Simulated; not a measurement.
# Ta3N4: the cost of one run

Program: an electronic-structure code. Level of theory: DFT r2SCAN, scalar-relativistic, plane waves, PAW. These are calculated values, not measurements.

### 1 The structure to begin with

The structure is cubic, space group Pm-3m (No. 221). Conventional cell: a = 4.400 Å, b = 4.400 Å, c = 4.400 Å, α = 90.00°, β = 90.00°, γ = 90.00°. Ta (site symmetry 4/mmm) has 6 N at 2.20 Å as nearest neighbours. Around N (site symmetry m-3m) lie 6 Ta at 2.20 Å. Around N (site symmetry 4/mmm) lie 4 Ta at 2.20 Å.

As a file:

```cif
data_structure
_symmetry_space_group_name_H-M 'Pm-3m'
_symmetry_Int_Tables_number 221
_cell_length_a 4.4000
_cell_length_b 4.4000
_cell_length_c 4.4000
_cell_angle_alpha 90.000
_cell_angle_beta 90.000
_cell_angle_gamma 90.000
_cell_volume 85.18
loop_
_atom_site_label
_atom_site_type_symbol
_atom_site_symmetry_multiplicity
_atom_site_Wyckoff_symbol
_atom_site_fract_x
_atom_site_fract_y
_atom_site_fract_z
_atom_site_occupancy
Ta1 Ta 3 c 0.00000 0.50000 0.50000 1
N1 N 1 b 0.50000 0.50000 0.50000 1
N2 N 3 d 0.50000 0.00000 0.00000 1
```

### 2 Relaxing cell and atoms: Ta3N4 defect cell, no spin

Input file input.yaml:

```yaml
crystal:
  lattice:
    - [4.4, 0.0, 0.0]
    - [0.0, 4.4, 0.0]
    - [0.0, 0.0, 4.4]
  atoms:
    - { symbol: Ta, position: [0.0, 0.5, 0.5] }
    - { symbol: Ta, position: [0.5, 0.0, 0.5] }
    - { symbol: Ta, position: [0.5, 0.5, 0.0] }
    - { symbol: "N", position: [0.5, 0.5, 0.5] }
    - { symbol: "N", position: [0.5, 0.0, 0.0] }
    - { symbol: "N", position: [0.0, 0.5, 0.0] }
    - { symbol: "N", position: [0.0, 0.0, 0.5] }
scf:
  occupations: { method: gaussian, width: 0.1 }
output:
  forces: true
  stress: false
  eigenvalues: true
hamiltonian:
  xc: r2scan
kpoints:
  mp_grid: { grid: [8, 8, 8] }
relax:
  f_tol: 0.01
  max_steps: 60
  cell: { stress_tol: 0.05 }
```

Run with:

```
$ dft run input.yaml --threads 4 --pin off --max-ram 10240MiB --backend cpu --events-out ev --progress --plain --runs-dir out
```

**Question.** How long does this run take on 4 threads of Intel Xeon Platinum 8559C (Emerald Rapids), shared host, and how much memory does it need?

About 17 s, with a peak of 0.75 GiB.
